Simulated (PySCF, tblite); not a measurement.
# C7H7N: Lewis adducts, NMR shifts, part 4 of 4

tblite 0.8.0 and PySCF 2.14.0. Atoms count from 0.

## Step 26: Single point (C₇H₇FN−): BP86-D3(BJ)/6-311+G**

Geometry: PBE0-D3(BJ)/ma-def2-SVP.

What the job is given:

```
{"job": {"kind": "sp", "xc": "BP86", "basis": "6-311+G**", "d3": "d3bj", "grid": 2}, "charge": -1, "multiplicity": 1}
N      2.938604     0.754868     0.725875
C      2.108855    -0.224065     0.656433
C      0.696996    -0.150647     0.200890
C      0.241662     0.852153    -0.666520
C     -1.102737     0.946566    -1.014482
C     -2.035587     0.048528    -0.488940
C     -1.596672    -0.949508     0.383561
C     -0.248931    -1.043600     0.722778
H      2.556466     1.570906     0.238155
H      2.360584    -1.146881     1.193220
H      0.966027     1.543966    -1.104616
H     -1.428536     1.726274    -1.710084
H     -3.092085     0.122252    -0.762566
H     -2.312839    -1.664874     0.799802
H      0.096434    -1.839305     1.388464
F      2.231177    -1.512280    -1.040105
```

Output:

```text
coarse grid: 14096 points
cycle   1  E = -425.4601296306  dE =  1.006e+00  |g| = 1.066e+00  |ddm| = 9.134e+00
cycle   2  E = -412.3673521697  dE =  1.309e+01  |g| = 3.564e+00  |ddm| = 3.370e+03
cycle   3  E = -425.2301416493  dE = -1.286e+01  |g| = 1.404e+00  |ddm| = 3.367e+03
cycle   4  E = -425.4993727024  dE = -2.692e-01  |g| = 9.583e-01  |ddm| = 4.262e+00
cycle   5  E = -425.4962301423  dE =  3.143e-03  |g| = 9.019e-01  |ddm| = 3.438e+00
cycle   6  E = -425.6971599903  dE = -2.009e-01  |g| = 3.342e-01  |ddm| = 6.139e+00
cycle   7  E = -425.7047937696  dE = -7.634e-03  |g| = 2.880e-01  |ddm| = 4.688e+00
cycle   8  E = -425.7140842358  dE = -9.290e-03  |g| = 2.143e-01  |ddm| = 4.615e+00
cycle   9  E = -425.7239036456  dE = -9.819e-03  |g| = 3.188e-02  |ddm| = 2.810e+00
cycle  10  E = -425.7240899559  dE = -1.863e-04  |g| = 1.515e-02  |ddm| = 3.695e-01
cycle  11  E = -425.7241469924  dE = -5.704e-05  |g| = 2.925e-03  |ddm| = 1.785e-01
cycle  12  E = -425.7241482425  dE = -1.250e-06  |g| = 1.955e-03  |ddm| = 4.114e-02
final grid: 138656 points
cycle  13  E = -425.7132229025  dE = -4.512e-05  |g| = 1.013e-02  |ddm| = 8.781e-01
cycle  14  E = -425.7131095176  dE =  1.134e-04  |g| = 2.557e-02  |ddm| = 4.414e-01
cycle  15  E = -425.7132344784  dE = -1.250e-04  |g| = 6.752e-03  |ddm| = 3.446e-01
cycle  16  E = -425.7132442820  dE = -9.804e-06  |g| = 1.605e-03  |ddm| = 5.514e-02
cycle  17  E = -425.7132449438  dE = -6.618e-07  |g| = 3.071e-04  |ddm| = 1.117e-02
cycle  18  E = -425.7132449662  dE = -2.240e-08  |g| = 8.021e-05  |ddm| = 2.763e-03
cycle  19  E = -425.7132449671  dE = -9.462e-10  |g| = 5.466e-05  |ddm| = 7.455e-04
converged SCF energy = -425.7132449671
```

Wall time 30 s (1 thread of Intel Xeon 6975P-C, shared host).

## Step 27: Single point (F−): BP86-D3(BJ)/6-311+G**

Geometry: atom.

What the job is given:

```
{"job": {"kind": "sp", "xc": "BP86", "basis": "6-311+G**", "d3": "d3bj", "grid": 2}, "charge": -1, "multiplicity": 1}
F      0.000000     0.000000     0.000000
```

Output:

```text
coarse grid: 1088 points
cycle   1  E = -99.7240954390  dE = -1.063e-02  |g| = 9.097e-01  |ddm| = 3.371e-01
cycle   2  E = -97.9206937566  dE =  1.803e+00  |g| = 3.205e+00  |ddm| = 2.131e+00
cycle   3  E = -99.8812477905  dE = -1.961e+00  |g| = 5.292e-02  |ddm| = 1.749e+00
cycle   4  E = -99.8814958623  dE = -2.481e-04  |g| = 5.356e-02  |ddm| = 8.836e-02
cycle   5  E = -99.8819350304  dE = -4.392e-04  |g| = 1.148e-02  |ddm| = 1.758e-02
cycle   6  E = -99.8819555575  dE = -2.053e-05  |g| = 9.619e-04  |ddm| = 4.477e-03
cycle   7  E = -99.8819557002  dE = -1.427e-07  |g| = 1.626e-05  |ddm| = 4.268e-04
final grid: 11608 points
cycle   8  E = -99.8881507442  dE = -1.674e-06  |g| = 4.741e-03  |ddm| = 3.472e-03
cycle   9  E = -99.8881331843  dE =  1.756e-05  |g| = 1.166e-02  |ddm| = 6.731e-03
cycle  10  E = -99.8881538636  dE = -2.068e-05  |g| = 3.545e-04  |ddm| = 5.140e-03
cycle  11  E = -99.8881538850  dE = -2.146e-08  |g| = 6.827e-06  |ddm| = 1.695e-04
cycle  12  E = -99.8881538850  dE = -7.987e-12  |g| = 4.352e-07  |ddm| = 3.082e-06
converged SCF energy = -99.8881538850
```

Wall time 0.07 s (1 thread of Intel Xeon 6975P-C, shared host).

## Step 28: Single point (C7H7FN−): BP86-D3(BJ)/6-311+G** in water

Geometry: PBE0-D3(BJ)/ma-def2-SVP.

What the job is given:

```
{"job": {"kind": "sp", "xc": "BP86", "basis": "6-311+G**", "d3": "d3bj", "grid": 2, "solvent": "water"}, "charge": -1, "multiplicity": 1}
N      2.938604     0.754868     0.725875
C      2.108855    -0.224065     0.656433
C      0.696996    -0.150647     0.200890
C      0.241662     0.852153    -0.666520
C     -1.102737     0.946566    -1.014482
C     -2.035587     0.048528    -0.488940
C     -1.596672    -0.949508     0.383561
C     -0.248931    -1.043600     0.722778
H      2.556466     1.570906     0.238155
H      2.360584    -1.146881     1.193220
H      0.966027     1.543966    -1.104616
H     -1.428536     1.726274    -1.710084
H     -3.092085     0.122252    -0.762566
H     -2.312839    -1.664874     0.799802
H      0.096434    -1.839305     1.388464
F      2.231177    -1.512280    -1.040105
```

Output:

```text
final grid: 138656 points
cycle   1  E = -425.8159108617  dE = -2.271e-03  |g| = 1.702e-01  |ddm| = 1.223e+01
cycle   2  E = -425.7646340138  dE =  5.128e-02  |g| = 5.401e-01  |ddm| = 3.406e+00
cycle   3  E = -425.8219919141  dE = -5.736e-02  |g| = 6.514e-02  |ddm| = 2.758e+00
cycle   4  E = -425.8229786877  dE = -9.868e-04  |g| = 2.216e-02  |ddm| = 3.836e-01
cycle   5  E = -425.8230715589  dE = -9.287e-05  |g| = 6.781e-03  |ddm| = 8.080e-02
cycle   6  E = -425.8230830749  dE = -1.152e-05  |g| = 1.640e-03  |ddm| = 2.842e-02
cycle   7  E = -425.8230835060  dE = -4.311e-07  |g| = 6.898e-04  |ddm| = 4.775e-03
cycle   8  E = -425.8230836029  dE = -9.688e-08  |g| = 2.045e-04  |ddm| = 3.310e-03
cycle   9  E = -425.8230836089  dE = -6.076e-09  |g| = 1.240e-04  |ddm| = 1.060e-03
cycle  10  E = -425.8230836126  dE = -3.687e-09  |g| = 1.778e-05  |ddm| = 4.483e-04
converged SCF energy = -425.8230836126
```

Run time: 12 s. Hardware: 1 thread of Intel Xeon 6975P-C, shared host; peak memory 1.3 GiB.

## Step 29: Single point (F−): BP86-D3(BJ)/6-311+G** in water

Geometry: atom.

What the job is given:

```
{"job": {"kind": "sp", "xc": "BP86", "basis": "6-311+G**", "d3": "d3bj", "grid": 2, "solvent": "water"}, "charge": -1, "multiplicity": 1}
F      0.000000     0.000000     0.000000
```

Output:

```text
final grid: 11608 points
cycle   1  E = -100.0280987401  dE = -3.536e-06  |g| = 5.386e-02  |ddm| = 8.450e-02
cycle   2  E = -100.0256342513  dE =  2.464e-03  |g| = 1.393e-01  |ddm| = 8.150e-02
cycle   3  E = -100.0285762450  dE = -2.942e-03  |g| = 3.478e-03  |ddm| = 5.599e-02
cycle   4  E = -100.0285782095  dE = -1.964e-06  |g| = 1.844e-05  |ddm| = 1.528e-03
cycle   5  E = -100.0285782095  dE = -5.424e-11  |g| = 8.983e-07  |ddm| = 9.223e-06
converged SCF energy = -100.0285782095
```

Run time: 0.05 s. Hardware: 1 thread of Intel Xeon 6975P-C, shared host.

## Step 30: Lewis adducts: BP86-D3(BJ)/6-311+G**

This step combines the energies above: geometries from PBE0-D3(BJ)/ma-def2-SVP, zero-point and thermal terms from GFN2-xTB.

What the job is given:

```
{"job": {"kind": "la", "atoms": [1], "partners": ["H-", "F-"], "geom": {"xc": "PBE0", "basis": "ma-def2-SVP", "d3": "d3bj", "grid": 1}, "level": {"xc": "BP86", "basis": "6-311+G**", "d3": "d3bj", "solvents": ["water"]}}, "charge": 0, "multiplicity": 1}
N      3.048354     0.496314     0.408042
C      2.057382    -0.253816     0.672287
C      0.647754    -0.126072     0.241691
C      0.197820     0.920297    -0.575934
C     -1.137830     0.997296    -0.954207
C     -2.046815     0.028607    -0.521077
C     -1.612078    -1.016704     0.292092
C     -0.272939    -1.090998     0.669443
H      2.776378     1.283709    -0.189703
H      2.256636    -1.130346     1.312382
H      0.897369     1.686021    -0.922735
H     -1.476202     1.817790    -1.591219
H     -3.096020     0.091394    -0.819426
H     -2.318573    -1.776788     0.633482
H      0.071621    -1.909959     1.307203
```

Output (the driver's rows laid out field by field):

```text
Lewis adducts, BP86-D3(BJ)/6-311+G** // PBE0-D3(BJ)/ma-def2-SVP

row 1
  formula                 C7H8N
  charge                  -1
  multiplicity            1
  smiles                  [NH-]Cc1ccccc1
  kept                    yes
  pieces                  1
  point_group             C1
  partner                 H-
  start_atom              1
  bound_to                1 C 1.137
  nearest                 1 C 1.137
  parent_bonds_kept       yes
  electronic              127.56
  enthalpy                114.55
  free_energy             83.59
  solution                water 35.97
  partner_charge          0.026

row 2
  formula                 C7H7FN
  charge                  -1
  multiplicity            1
  smiles                  N=Cc1ccccc1.[F-]
  kept                    no
  pieces                  2
  point_group             C1
  partner                 F-
  start_atom              1
  nearest                 1 C 2.134
  parent_bonds_kept       yes
  electronic              75.59
  enthalpy                75.98
  free_energy             41.58
  solution                water -34.6
  partner_charge          -0.744
```

It took 1.8 min on 1 thread of Intel Xeon 6975P-C, shared host.

Some single points behind these values are not shown above.

Energy given off on binding (kJ/mol, gas phase, 298 K for the thermal columns):

```tsv
partner	nearest atom	electronic	enthalpy	free energy
H-	C1, 1.14 Å	127.6	114.5	83.6
F-	C1, 2.13 Å	75.6	76.0	41.6
```

Enthalpies in a continuum (kJ/mol, same sign): water: H- 36.0, F- -34.6.

## Step 31: Summary of results

This closing draws on all 4 parts.

| quantity | value |
| --- | --- |
| strongest single infrared mode (GFN2-xTB) | 1704 cm⁻¹, 201 km/mol |
| zero-point energy (GFN2-xTB) | 74.2 kcal/mol |
| point group | Cs |
| rotational constants (main isotopes) | 5.21, 1.55, 1.19 GHz |
| binding enthalpy (−ΔH), H- (wB97X-D3(BJ)/ma-def2-SVP) | 106.5 kJ/mol |
| binding enthalpy (−ΔH), F- (wB97X-D3(BJ)/ma-def2-SVP) | 55.9 kJ/mol |
| shieldings of C, H (PBE0/pcSseg-1, a mean where the table joins atoms) | C1 11.1, C2 47.1, C5 47.2, C4 49.7, C3 52.4, H8 20.1, H9 23.1, H11 23.7 ppm and more |
| binding enthalpy (−ΔH), H- (BP86-D3(BJ)/6-311+G**) | 114.5 kJ/mol |
| binding enthalpy (−ΔH), F- (BP86-D3(BJ)/6-311+G**) | 76.0 kJ/mol |

In words: All 39 modes are real, so the xTB geometry is a minimum. The strongest single mode, at 1704 cm⁻¹, moves mainly C1 and N0. Unscaled tight-binding wavenumbers are off by several per cent, some by more. Its intensities can rank the bands wrongly. Over 2 steps the energy fell by 0.049 eV; of the close pairs, C1–H9 changed most, 1.088 to 1.104 Å (PBE0/ma-def2-SVP). At wB97X-D3(BJ)/ma-def2-SVP the binding enthalpy (−ΔH) runs from 55.9 kJ/mol (F-) to 106.5 kJ/mol (H-). At PBE0/pcSseg-1: The largest span, 655 ppm, is at N0, where the paramagnetic term is -399 ppm. NICS(1)zz of -28 ppm above the planar ring from C2 marks a diatropic (aromatic) ring current. At BP86-D3(BJ)/6-311+G** the binding enthalpy (−ΔH) runs from 76.0 kJ/mol (F-) to 114.5 kJ/mol (H-).
